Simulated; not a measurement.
# Rb3Cu: one candidate of a structure search, part 2 of 3

Where does this trial cell of Rb3Cu go when cell and atoms are let free, and does the end survive a random kick?

DFT PBE, scalar-relativistic, plane waves, PAW. The steps go on from the part before.

## 4. Final relaxation

The end of the coarse run is made exact in the group found at a tolerance of 0.06 Å and reduced to its primitive cell.

Input file input.yaml:

```yaml
crystal:
  lattice:
    - [6.8044717796, 0.0, 0.0]
    - [0.0, 6.8044717796, 0.0]
    - [0.0, 0.0, 6.8044717796]
  atoms:
    - { symbol: Rb, position: [0.5, 0.0, 0.0] }
    - { symbol: Rb, position: [0.0, 0.5, 0.0] }
    - { symbol: Rb, position: [0.0, 0.0, 0.5] }
    - { symbol: Cu, position: [0.0, 0.0, 0.0] }
basis:
  ecutwfc: 420
kpoints:
  mp_grid: { grid: [8, 8, 8] }
hamiltonian:
  xc: pbe
scf:
  occupations: { method: gaussian, width: 0.1 }
output:
  forces: true
  stress: true
  eigenvalues: true
  write_density: true
  write_potential: true
  elf: true
  volumetric_format: npy
relax:
  adjacent_minimum: "off"
  f_tol: 0.01
  max_steps: 80
  cell: { stress_tol: 0.05 }
```

Launch:

```bash
dft run input.yaml --threads 1 --pin off --max-ram 2048MiB --backend cpu --events-out ev --progress --plain --runs-dir out
```

Standard output:

```text
Warning: RAYON_NUM_THREADS=1 ignored (pool sized by the plan → 1); use --threads N
Engine: dft, aarch64-unknown-linux-gnu
Pseudopotentials: kind: paw
Pseudopotential: Rb, paw, valence charge 9, recommended cutoff 420 eV (normal), Rb.paw
Pseudopotential: Cu, paw, valence charge 19, recommended cutoff 420 eV (normal), Cu.paw
Functional definition: PBE
  parameter kappa = 0.804
  parameter beta = 0.06672455060314922
  exchange = pbe_x(kappa = kappa, mu = beta*pi^2/3)
  correlation = pbe_c(beta = beta)
Crystal: 4 atoms, lattice volume = 315.053 Å³
Basis set: ecut = 420 eV, 6187 PW (Γ), exchange–correlation on 96×96×96 points (8 copies of the dense FFT grid, shifted against one another)
Bands: 28, of which v1, the nominal top of the filled ones, is band 23 counted from 1 (22 counted from 0)
Symmetry: 48 space group operations
Space group: Pm-3m (ITA 221), of the structure as read, at distance tolerance 6.8e-5 Å
k-points: 35 of 512
Non-local potential: Rb, projectors of the file, l = 0: 3, l = 1: 2, l = 2: 2
Non-local potential: Cu, projectors of the file, l = 0: 3, l = 1: 2, l = 2: 3, l = 3: 1
PAW form: soft (Blöchl's): semilocal exchange-correlation on the pseudo side does not see the compensation charge
PAW one-centre angular grid: Rb, 110 points (default); XC on 64 Gauss nodes
PAW one-centre angular grid: Cu, 590 points (default); XC on 64 Gauss nodes
Initial density: superposition of atomic densities (neutral atoms: chi_scale 0, normalization atom), corrected by the library's trained network
Initial wavefunctions: pseudopotential atomic-orbital guess
Functional: x = pbe(κ = 0.804, μ = 0.2195149727645171), c = pbe(β = 0.06672455060314922)
SCF iter   1: F=—  HF=-16425.913221 eV  |F-HF|=—  |Δ(HF+E_count)|=         —  Δρ=2.63e-3  dr2=5.82e-2  ethr=1.77e-3  ⟨swp⟩=6.6  Hψ=4480  notcnv=0
preconditioner: auto → LDOS  [metal: Δε(μ)=0.025 eV  Ē_g=9.261 eV  σ=0.100 eV  W_gap=0.14  n_scr=32 (ndim 8)  ℏωp=11.8 eV  f_vac=0.271  D(μ)=3.23/eV (n_scr^D=18)  β→1.0]
SCF iter   2: F=—  HF=-16425.935644 eV  |F-HF|=—  |Δ(HF+E_count)|=   2.24e-2  Δρ=8.70e-3  dr2=1.76e-1  ethr=1.26e-4  ⟨swp⟩=2.0  Hψ=2222  notcnv=0  defer=8
SCF iter   3: F=—  HF=-16425.927206 eV  |F-HF|=—  |Δ(HF+E_count)|=   8.44e-3  Δρ=7.11e-3  dr2=1.04e-1  ethr=1.26e-4  ⟨swp⟩=2.9  Hψ=2095  notcnv=0  defer=10
SCF iter   4: F=—  HF=-16425.908462 eV  |F-HF|=—  |Δ(HF+E_count)|=   1.87e-2  Δρ=3.05e-3  dr2=2.08e-2  ethr=1.26e-4  ⟨swp⟩=2.0  Hψ=1443  notcnv=0
SCF iter   5: F=—  HF=-16425.904596 eV  |F-HF|=—  |Δ(HF+E_count)|=   3.87e-3  Δρ=8.20e-4  dr2=1.52e-3  ethr=4.53e-5  ⟨swp⟩=2.0  Hψ=1147  notcnv=0
SCF iter   6: F=—  HF=-16425.904324 eV  |F-HF|=—  |Δ(HF+E_count)|=   2.73e-4  Δρ=2.08e-5  dr2=3.13e-6  ethr=3.30e-6  ⟨swp⟩=2.0  Hψ=1162  notcnv=0
SCF iter   7: F=—  HF=-16425.904294 eV  |F-HF|=—  |Δ(HF+E_count)|=   2.96e-5  Δρ=9.40e-6  dr2=4.53e-7  ethr=6.81e-9  ⟨swp⟩=3.0  Hψ=2027  notcnv=0
SCF iter   8: F=-16425.904294 eV  HF=-16425.904294 eV  |F-HF|=1.53e-8  |Δ(HF+E_count)|=   7.05e-8  Δρ=3.89e-6  dr2=4.18e-8  ethr=2.17e-10  ⟨swp⟩=13.4  Hψ=7588  notcnv=0
SCF 1 converged in 8 iterations: F = -16425.904294 eV  dr2 = 4.18e-8
relax step   1: F+E_penalty+E_count = -16425.90429408 eV  Δ(F+E_penalty+E_count) = +0.000e0 eV  max|allowed force component| = 4.791e-30 eV/Å  Δτ_max = 0.0000 Å  P = +0.129 GPa  Ω = 315.053 Å³  (8 SCF iters, dr2 threshold 1.00e-7 eV, accepted)
Crystal: 4 atoms, lattice volume = 316.916 Å³
Initial density: handed on by an earlier stage of this run
Initial wavefunctions: those handed on with the density
iter 1 solved again at ethr=1.50e-6 eV; its pass at ethr=3.10e-3 eV (dr2=6.91e-4 eV) is discarded
SCF iter   1: F=—  HF=-16425.905839 eV  |F-HF|=—  |Δ(HF+E_count)|=         —  Δρ=5.99e-4  dr2=1.04e-3  ethr=1.50e-6  ⟨swp⟩=2.1  Hψ=4740  notcnv=0
eigensolver tolerance schedule calibrated: the retry pair's looser diagonalisation under-reported the residual by θ = 0.34 (0.10/decade); ethr = c·dr2/N_el runs at the constant in force after the calibration composes with the one it found (an armed cap, an earlier calibration), c = 9.7e-2
preconditioner: auto → LDOS  [metal: Δε(μ)=0.030 eV  Ē_g=9.288 eV  σ=0.100 eV  W_gap=0.17  n_scr=32 (ndim 8)  ℏωp=11.8 eV  f_vac=0.189  D(μ)=3.49/eV (n_scr^D=18)  β→1.0]
SCF iter   2: F=—  HF=-16425.908529 eV  |F-HF|=—  |Δ(HF+E_count)|=   2.69e-3  Δρ=2.66e-3  dr2=1.51e-2  ethr=1.50e-6  ⟨swp⟩=3.0  Hψ=1982  notcnv=0  recentre
SCF iter   3: F=—  HF=-16425.905660 eV  |F-HF|=—  |Δ(HF+E_count)|=   2.87e-3  Δρ=1.35e-4  dr2=6.07e-5  ethr=1.50e-6  ⟨swp⟩=3.0  Hψ=1973  notcnv=0
SCF iter   4: F=—  HF=-16425.905670 eV  |F-HF|=—  |Δ(HF+E_count)|=   1.09e-5  Δρ=3.24e-5  dr2=1.53e-6  ethr=1.27e-7  ⟨swp⟩=2.0  Hψ=1470  notcnv=0
SCF iter   5: F=—  HF=-16425.905616 eV  |F-HF|=—  |Δ(HF+E_count)|=   5.49e-5  Δρ=3.08e-6  dr2=2.65e-8  ethr=8.74e-11  ⟨swp⟩=9.1  Hψ=7482  notcnv=0
SCF iter   6: F=-16425.905616 eV  HF=-16425.905616 eV  |F-HF|=7.71e-10  |Δ(HF+E_count)|=   8.40e-9  Δρ=6.41e-7  dr2=5.60e-9  ethr=5.57e-11  ⟨swp⟩=6.0  Hψ=5701  notcnv=0
SCF 2 converged in 6 iterations: F = -16425.905616 eV  dr2 = 5.60e-9
relax step   2: F+E_penalty+E_count = -16425.90561559 eV  Δ(F+E_penalty+E_count) = -1.322e-3 eV  max|allowed force component| = 2.923e-30 eV/Å  Δτ_max = 0.0000 Å  P = +0.105 GPa  Ω = 316.916 Å³  energy of the carried Pulay correction = -3.990e-5 eV  (6 SCF iters, dr2 threshold 4.16e-8 eV, accepted)
Crystal: 4 atoms, lattice volume = 325.420 Å³
Basis set: ecut = 420 eV, 6403 PW (Γ), exchange–correlation on 96×96×96 points (8 copies of the dense FFT grid, shifted against one another)
iter 1 solved again at ethr=4.14e-5 eV; its pass at ethr=3.10e-3 eV (dr2=1.90e-2 eV) is discarded
SCF iter   1: F=—  HF=-16425.912074 eV  |F-HF|=—  |Δ(HF+E_count)|=         —  Δρ=2.59e-3  dr2=2.03e-2  ethr=4.14e-5  ⟨swp⟩=1.0  Hψ=4875  notcnv=0
preconditioner: auto → LDOS  [metal: Δε(μ)=0.032 eV  Ē_g=9.306 eV  σ=0.100 eV  W_gap=0.18  n_scr=32 (ndim 8)  ℏωp=11.6 eV  f_vac=0.204  D(μ)=3.56/eV (n_scr^D=18)  β→1.0]
SCF iter   2: F=—  HF=-16425.965700 eV  |F-HF|=—  |Δ(HF+E_count)|=   5.36e-2  Δρ=1.20e-2  dr2=3.21e-1  ethr=4.14e-5  ⟨swp⟩=3.0  Hψ=2206  notcnv=0  recentre
SCF iter   3: F=—  HF=-16425.908609 eV  |F-HF|=—  |Δ(HF+E_count)|=   5.71e-2  Δρ=6.94e-4  dr2=1.61e-3  ethr=4.14e-5  ⟨swp⟩=3.0  Hψ=2394  notcnv=0  defer=10
SCF iter   4: F=—  HF=-16425.908322 eV  |F-HF|=—  |Δ(HF+E_count)|=   2.87e-4  Δρ=1.62e-4  dr2=4.11e-5  ethr=3.49e-6  ⟨swp⟩=2.0  Hψ=1177  notcnv=0  defer=10
SCF iter   5: F=—  HF=-16425.908348 eV  |F-HF|=—  |Δ(HF+E_count)|=   2.61e-5  Δρ=6.65e-5  dr2=7.81e-6  ethr=8.94e-8  ⟨swp⟩=2.0  Hψ=1744  notcnv=0  defer=10
SCF iter   6: F=—  HF=-16425.908294 eV  |F-HF|=—  |Δ(HF+E_count)|=   5.47e-5  Δρ=2.22e-5  dr2=9.94e-7  ethr=1.70e-8  ⟨swp⟩=2.0  Hψ=1142  notcnv=0  defer=10
SCF iter   7: F=—  HF=-16425.908294 eV  |F-HF|=—  |Δ(HF+E_count)|=   9.17e-8  Δρ=1.76e-6  dr2=4.02e-8  ethr=2.16e-9  ⟨swp⟩=2.0  Hψ=1166  notcnv=0  defer=10
SCF iter   8: F=-16425.908294 eV  HF=-16425.908294 eV  |F-HF|=2.39e-9  |Δ(HF+E_count)|=   1.77e-9  Δρ=6.71e-7  dr2=3.29e-9  ethr=6.02e-11  ⟨swp⟩=10.7  Hψ=6355  notcnv=0
SCF 3 converged in 8 iterations: F = -16425.908294 eV  dr2 = 3.29e-9
relax step   3: F+E_penalty+E_count = -16425.90829352 eV  Δ(F+E_penalty+E_count) = -2.678e-3 eV  max|allowed force component| = 3.468e-30 eV/Å  Δτ_max = 0.0000 Å  P = +0.005 GPa  Ω = 325.420 Å³  energy of the carried Pulay correction = -2.191e-4 eV  (8 SCF iters, dr2 threshold 2.77e-8 eV, accepted)
Initial wavefunctions: pseudopotential atomic-orbital guess (no wavefunctions were taken with the density)
iter 1 solved again at ethr=5.58e-7 eV; its pass at ethr=3.10e-3 eV (dr2=2.57e-4 eV) is discarded
SCF iter   1: F=—  HF=-16425.902481 eV  |F-HF|=—  |Δ(HF+E_count)|=         —  Δρ=1.53e-4  dr2=1.17e-5  ethr=5.58e-7  ⟨swp⟩=3.1  Hψ=7263  notcnv=0
preconditioner: auto → LDOS  [metal: Δε(μ)=0.031 eV  Ē_g=9.266 eV  σ=0.100 eV  W_gap=0.18  n_scr=32 (ndim 8)  ℏωp=11.6 eV  f_vac=0.199  D(μ)=3.56/eV (n_scr^D=18)  β→1.0]
SCF iter   2: F=—  HF=-16425.908552 eV  |F-HF|=—  |Δ(HF+E_count)|=   6.07e-3  Δρ=2.27e-5  dr2=3.49e-6  ethr=2.55e-8  ⟨swp⟩=2.8  Hψ=1602  notcnv=0
SCF iter   3: F=—  HF=-16425.908483 eV  |F-HF|=—  |Δ(HF+E_count)|=   6.93e-5  Δρ=4.51e-5  dr2=6.01e-6  ethr=7.58e-9  ⟨swp⟩=2.0  Hψ=1756  notcnv=0
SCF iter   4: F=—  HF=-16425.908430 eV  |F-HF|=—  |Δ(HF+E_count)|=   5.34e-5  Δρ=2.00e-5  dr2=1.04e-6  ethr=7.58e-9  ⟨swp⟩=2.0  Hψ=1182  notcnv=0
SCF iter   5: F=—  HF=-16425.908482 eV  |F-HF|=—  |Δ(HF+E_count)|=   5.26e-5  Δρ=1.03e-5  dr2=6.01e-7  ethr=2.27e-9  ⟨swp⟩=2.3  Hψ=1492  notcnv=0
SCF iter   6: F=—  HF=-16425.908490 eV  |F-HF|=—  |Δ(HF+E_count)|=   7.93e-6  Δρ=2.34e-6  dr2=3.61e-8  ethr=1.31e-9  ⟨swp⟩=2.0  Hψ=1200  notcnv=0
SCF iter   7: F=—  HF=-16425.908491 eV  |F-HF|=—  |Δ(HF+E_count)|=   4.90e-7  Δρ=3.22e-7  dr2=1.25e-9  ethr=7.84e-11  ⟨swp⟩=2.0  Hψ=1240  notcnv=0
SCF iter   8: F=—  HF=-16425.908491 eV  |F-HF|=—  |Δ(HF+E_count)|=   7.92e-9  Δρ=1.77e-7  dr2=8.96e-10  ethr=2.72e-12  ⟨swp⟩=1.8  Hψ=1008  notcnv=0
SCF iter   9: F=—  HF=-16425.908491 eV  |F-HF|=—  |Δ(HF+E_count)|=  1.71e-10  Δρ=7.64e-8  dr2=6.93e-11  ethr=1.95e-12  ⟨swp⟩=2.0  Hψ=1206  notcnv=0
SCF iter  10: F=-16425.908491 eV  HF=-16425.908491 eV  |F-HF|=7.28e-12  |Δ(HF+E_count)|=  7.28e-12  Δρ=6.77e-9  dr2=2.79e-13  ethr=1.00e-12  ⟨swp⟩=6.2  Hψ=4369  notcnv=0
SCF 4 converged in 10 iterations: F = -16425.908491 eV  dr2 = 2.79e-13
relax step   4: F+E_penalty+E_count = -16425.90849066 eV  Δ(F+E_penalty+E_count) = -1.971e-4 eV  max|allowed force component| = 3.546e-30 eV/Å  Δτ_max = 0.0000 Å  P = +0.004 GPa  Ω = 325.420 Å³  stress off target by 3.91e-3 GPa  SCF on the basis re-selected at this cell (its energy is not comparable with the rows above)  (10 SCF iters)
basis re-selected at this cell: Δ(F+E_penalty+E_count) = -1.971e-4 eV, ΔP = -0.001 GPa vs the last step (what re-selecting the basis moved, of the pressure what is left beyond the Pulay correction that the steps carried, after the strain that the cell walked since its last selection, with what the two solves' SCF thresholds leave and, on support functions, any second-order correction that the steps lacked; it is no measure of the basis error at this ecutwfc). This SCF's stress stands 3.91e-3 GPa from its target on what of the cell is left free (relax.cell.stress_tol is 5.00e-2 GPa) and its largest allowed force component is 3.55e-30 eV/Å (relax.f_tol is 1.00e-2 eV/Å): within both
SCF converged after 10 iterations
Free energy (F): -16425.908491 eV
Harris-Foulkes:  -16425.908491 eV  (|F-HF|=7.28e-12)
Internal energy: -16425.890763 eV  (E = F + TS)
E sigma→0 (E₀):  -16425.899627 eV
Entropy (-TS):   -0.017727 eV (-4.432 meV/atom)
Fermi energy:    1.744508 eV
--- Per-component energies (eV) ---
  E_band       = -986.000739
  E_kinetic    = 875.203274
  E_local      = -10367.049188  (includes V_loc(G=0)·N_el)
  E_nonlocal   = 917.135467
  E_hartree    = 4341.962983
  E_xc         = -475.688075
  E_vxc        = -518.651920  (∫ρ·V_xc dr)
  E_paw        = -9524.256120  (= ΣΔE_a)
  E_vpaw       = -576.564662  (= ΣTr[D̂ρ^β])
  E_aug_tail   = 0.000280  (compensation charges beyond the density's cutoff)
  E_ewald      = -2193.199384
  E_smearing   = -0.017727  (= −TS)
  E_closure    = 0.000000  (closes the sum)
  Σ components = -16425.908491   (vs F -16425.908491, Δ=0.00e0)
--- Forces (eV/Å), atoms counted from 1 ---
  atom   1  Rb     0.00000000    -0.00000000    -0.00000000
  atom   2  Rb     0.00000000     0.00000000    -0.00000000
  atom   3  Rb    -0.00000000    -0.00000000    -0.00000000
  atom   4  Cu    -0.00000000     0.00000000     0.00000000
  max |Σ_I F_I| component: 4.75e-30 eV/Å
--- Stress (GPa, compression-positive) ---
        0.003908      -0.000000      -0.000000
       -0.000000       0.003908      -0.000000
       -0.000000      -0.000000       0.003908
  P = ⅓ Tr σ = 0.0039 GPa (0.039 kbar)
--- Band table (eV; the first three rows and the last of 35) ---
  k-point 0: bands = ["-110.0435", "-67.4425", "-67.4425", "-67.4425", "-26.9236", "-26.9169", "-26.9169", "-11.0724", "-11.0724", "-11.0724", "-11.0356", "-11.0356", "-11.0356", "-10.9464", "-10.9464", "-10.9464", "-1.1757", "-0.3551", "-0.3551", "-0.3292", "-0.3292", "-0.3292", "1.4738", "3.2122", "3.2122", "3.2949", "3.2949", "3.2949"]
  k-point 1: bands = ["-110.0435", "-67.4425", "-67.4425", "-67.4425", "-26.9234", "-26.9171", "-26.9169", "-11.0706", "-11.0706", "-11.0701", "-11.0362", "-11.0362", "-11.0358", "-10.9502", "-10.9477", "-10.9477", "-1.1309", "-0.3549", "-0.3479", "-0.3290", "-0.3272", "-0.3272", "1.4835", "2.7843", "3.2781", "3.2947", "3.2947", "3.6910"]
  k-point 2: bands = ["-110.0435", "-67.4425", "-67.4425", "-67.4425", "-26.9227", "-26.9177", "-26.9169", "-11.0657", "-11.0657", "-11.0639", "-11.0381", "-11.0381", "-11.0363", "-10.9599", "-10.9508", "-10.9508", "-1.0152", "-0.3544", "-0.3286", "-0.3252", "-0.3225", "-0.3225", "1.4586", "2.4346", "3.2949", "3.2949", "3.4677", "3.9451"]
  k-point 34: bands = ["-110.0434", "-67.4425", "-67.4425", "-67.4425", "-26.9191", "-26.9191", "-26.9191", "-11.0833", "-11.0833", "-11.0833", "-11.0717", "-11.0051", "-11.0051", "-11.0051", "-10.9267", "-10.9267", "-0.3028", "-0.3028", "-0.3028", "-0.2714", "-0.2714", "-0.0241", "1.8597", "1.8597", "1.8597", "2.7584", "3.1408", "3.1408"]
--- Relaxed structure (3 steps of the walk, 3 accepted, 1 SCFs on fresh bases) ---
  F+E_penalty+E_count = -16425.90849066 eV   max|allowed force component| = 3.546e-30 eV/Å   (the final SCF, on the basis selected at the relaxed cell)
  cell:  # Å, volume = 325.4203 Å³
    - [6.878306846510341, -1.0833355937178202e-33, -1.1234591342258875e-33]
    - [-5.617295671129437e-35, 6.878306846510341, 0.0]
    - [-1.1234591342258875e-33, 0.0, 6.878306846510341]
  atoms:
    - { symbol: Rb, position: [0.5, -3.056573722461435e-47, 1.449707578754007e-47] }
    - { symbol: Rb, position: [1.571351782622078e-46, 0.5, -2.6814827579903618e-48] }
    - { symbol: Rb, position: [1.078086373462788e-46, -5.362965515980732e-49, 0.5] }
    - { symbol: Cu, position: [-2.306075171871711e-47, 1.4480006893147947e-47, 1.8770379305932528e-47] }
```

It took 87 s on 1 thread of Arm Neoverse V1, shared host; peak memory 0.61 GiB.

Step by step:

| step | energy from step 1 (eV/cell) | largest force component (eV/Å) | pressure (GPa) | volume (Å³) |
| --- | --- | --- | --- | --- |
| 1 | 0.0000 | 0.0000 | 0.13 | 315.05 |
| 2 | -0.0013 | 0.0000 | 0.11 | 316.92 |
| 3 | -0.0040 | 0.0000 | 0.00 | 325.42 |
| 4 | -0.0042 | 0.0000 | 0.00 | 325.42 |

Step 1 is the start. Step 4 repeats the geometry before it on a plane-wave basis chosen anew for that cell, so its energy need not be comparable with the rows above.

|  | before | after | change |
| --- | --- | --- | --- |
| a (Å) | 6.804 | 6.878 | +1.1 % |
| b (Å) | 6.804 | 6.878 | +1.1 % |
| c (Å) | 6.804 | 6.878 | +1.1 % |
| volume (Å³/atom) | 78.76 | 81.36 | +3.3 % |
| shortest distance (Å) | 3.402 | 3.439 | +1.1 % |
| space group (0.01 Å) | Pm-3m | Pm-3m | same |

The run keeps the 48 symmetry operations of the start, so it could not have lowered the symmetry.

Density in a lattice plane of the grid's cell (edges 6.88 and 6.88 Å, at 0.000 of the third edge), which holds Rb and Cu.

Ten even steps from '0' (0.01 e/Å³) to '9' (70.31 e/Å³):
```
310000000000000000000001
000000000000000000000000
000000000000000000000000
000000000000000000000000
000000000000000000000000
000000000000000000000000
000000000000000000000000
000000000000000000000000
000000000000000000000000
000000000000000000000000
000000000000000000000000
000000000000000000000000
000000000000000000000000
000000000000000000000000
000000000000000000000000
000000000000000000000000
000000000000000000000000
000000000000000000000000
310000000000000000000001
940000000000000000000004
```
Columns run along the first of these edges and rows up along the second, over one cell in 24 and 20 even steps from the bottom left corner. Atoms in the plane (fractional): Rb at (0.50, 0.00), Rb at (0.00, 0.50), Cu at (1.00, 0.00).

ELF in the same plane.

Values, 12 rows by 12 columns:
```
0.29 0.20 0.27 0.10 0.42 0.87 0.80 0.87 0.42 0.10 0.27 0.20
0.22 0.27 0.36 0.12 0.08 0.54 0.74 0.54 0.08 0.12 0.36 0.27
0.10 0.10 0.12 0.11 0.03 0.04 0.07 0.04 0.03 0.11 0.12 0.10
0.61 0.42 0.08 0.03 0.09 0.08 0.07 0.08 0.09 0.03 0.08 0.42
0.78 0.87 0.54 0.04 0.08 0.32 0.39 0.32 0.08 0.04 0.54 0.87
0.01 0.80 0.74 0.07 0.07 0.39 0.52 0.39 0.07 0.07 0.74 0.80
0.78 0.87 0.54 0.04 0.08 0.32 0.39 0.32 0.08 0.04 0.54 0.87
0.61 0.42 0.08 0.03 0.09 0.08 0.07 0.08 0.09 0.03 0.08 0.42
0.10 0.10 0.12 0.11 0.03 0.04 0.07 0.04 0.03 0.11 0.12 0.10
0.22 0.27 0.36 0.12 0.08 0.54 0.74 0.54 0.08 0.12 0.36 0.27
0.29 0.20 0.27 0.10 0.42 0.87 0.80 0.87 0.42 0.10 0.27 0.20
0.91 0.29 0.22 0.10 0.61 0.78 0.01 0.78 0.61 0.10 0.22 0.29
```
Columns run along the first of these edges and rows up along the second, over one cell in 12 and 12 even steps from the bottom left corner. Atoms in the plane (fractional): Rb at (0.50, 0.00), Rb at (0.00, 0.50), Cu at (1.00, 0.00).

Both are smooth fields of the valence electrons: close to the nuclei they are not physical.

## 5. Changing settings: spin_polarized true

input.yaml: that of step 4 with these lines changed.

```diff
@@ -20,8 +20,4 @@
   forces: true
+  eigenvalues: true
   stress: true
-  eigenvalues: true
-  write_density: true
-  write_potential: true
-  elf: true
-  volumetric_format: npy
 relax:
@@ -31 +27,3 @@
   cell: { stress_tol: 0.05 }
+magnetization:
+  spin_polarized: true
```

Launch:

```bash
dft run input.yaml --threads 1 --pin off --max-ram 2048MiB --backend cpu --events-out ev --progress --plain --runs-dir out
```

Standard output, shortened:

```text
Warning: RAYON_NUM_THREADS=1 ignored (pool sized by the plan → 1); use --threads N
[...]
Pseudopotentials: kind: paw
Pseudopotential: Rb, paw, valence charge 9, recommended cutoff 420 eV (normal), Rb.paw
Pseudopotential: Cu, paw, valence charge 19, recommended cutoff 420 eV (normal), Cu.paw
Functional definition: PBE
[...]
Crystal: 4 atoms, lattice volume = 315.053 Å³
[...]
    - [6.878280240156021, -3.6030939376244535e-33, -4.49383653690355e-34]
    - [-2.5759313006179276e-33, 6.878280240156021, -1.2839532962581572e-34]
    - [5.7777898331617076e-34, 0.0, 6.878280240156021]
  atoms:
    - { symbol: Rb, position: [0.5, 3.0533664048093243e-47, -2.199685356405877e-47] }
    - { symbol: Rb, position: [1.3241945479680774e-46, 0.5, -2.1988835269928494e-47] }
    - { symbol: Rb, position: [1.0244172580841367e-46, -1.0672301376801638e-46, 0.5] }
    - { symbol: Cu, position: [9.170671032327035e-47, 6.971855170774941e-48, 2.9496310337893973e-47] }
```

Run time: 2.1 min. Hardware: 1 thread of Arm Neoverse V1, shared host; peak memory 0.79 GiB.

```
    run     ending  energy change  pressure (GPa)  gap (eV)  force (eV/Å)  cycles     time
 step 4  converged              0             0.0      0.00          0.00       -     87 s
variant  converged   0.0 meV/atom             0.0      0.00          0.00       -  2.1 min
```


## 6. Reference for the kick test

Input file input.yaml:

```yaml
crystal:
  lattice:
    - [6.8783068465, 0.0, 0.0]
    - [0.0, 6.8783068465, 0.0]
    - [0.0, 0.0, 13.756613693]
  atoms:
    - { symbol: Rb, position: [0.5, 0.0, 0.0] }
    - { symbol: Rb, position: [0.5, 0.0, 0.5] }
    - { symbol: Rb, position: [0.0, 0.5, 0.5] }
    - { symbol: Rb, position: [0.0, 0.5, 0.0] }
    - { symbol: Rb, position: [0.0, 1.0, 0.25] }
    - { symbol: Rb, position: [0.0, 1.0, 0.75] }
    - { symbol: Cu, position: [0.0, 0.0, 0.0] }
    - { symbol: Cu, position: [1.0, 0.0, 0.5] }
basis:
  ecutwfc: 420
kpoints:
  mp_grid: { grid: [4, 4, 2] }
hamiltonian:
  xc: pbe
scf:
  occupations: { method: gaussian, width: 0.2 }
  lower_state_search: "off"
output:
  forces: true
  stress: true
  eigenvalues: true
```

Launch:

```bash
dft run input.yaml --threads 1 --pin off --max-ram 2048MiB --backend cpu --events-out ev --progress --plain --runs-dir out
```

Standard output, shortened:

```text
Warning: RAYON_NUM_THREADS=1 ignored (pool sized by the plan → 1); use --threads N
[...]
Pseudopotentials: kind: paw
Pseudopotential: Rb, paw, valence charge 9, recommended cutoff 420 eV (normal), Rb.paw
Pseudopotential: Cu, paw, valence charge 19, recommended cutoff 420 eV (normal), Cu.paw
Functional definition: PBE
[...]
Crystal: 8 atoms, lattice volume = 650.841 Å³
[...]
  atom   5  Rb     0.00000000     0.00000000     0.00000000
  atom   6  Rb     0.00000000     0.00000000     0.00000000
  atom   7  Cu     0.00000000     0.00000000     0.00000000
  atom   8  Cu     0.00000000    -0.00000000     0.00000000
[...]
--- Stress (GPa, compression-positive) ---
       -0.012967       0.000000       0.000000
       -0.000000      -0.012967       0.000000
        0.000000       0.000000      -0.012967
  P = ⅓ Tr σ = -0.0130 GPa (-0.130 kbar)
--- Band table (eV; the first three rows and the last of 12) ---
[...]
```

Run time: 30 s. Hardware: 1 thread of Arm Neoverse V1, shared host; peak memory 0.81 GiB.

The cell holds 8 atoms, 2 times the relaxed one.

[end of part 2 of 3]
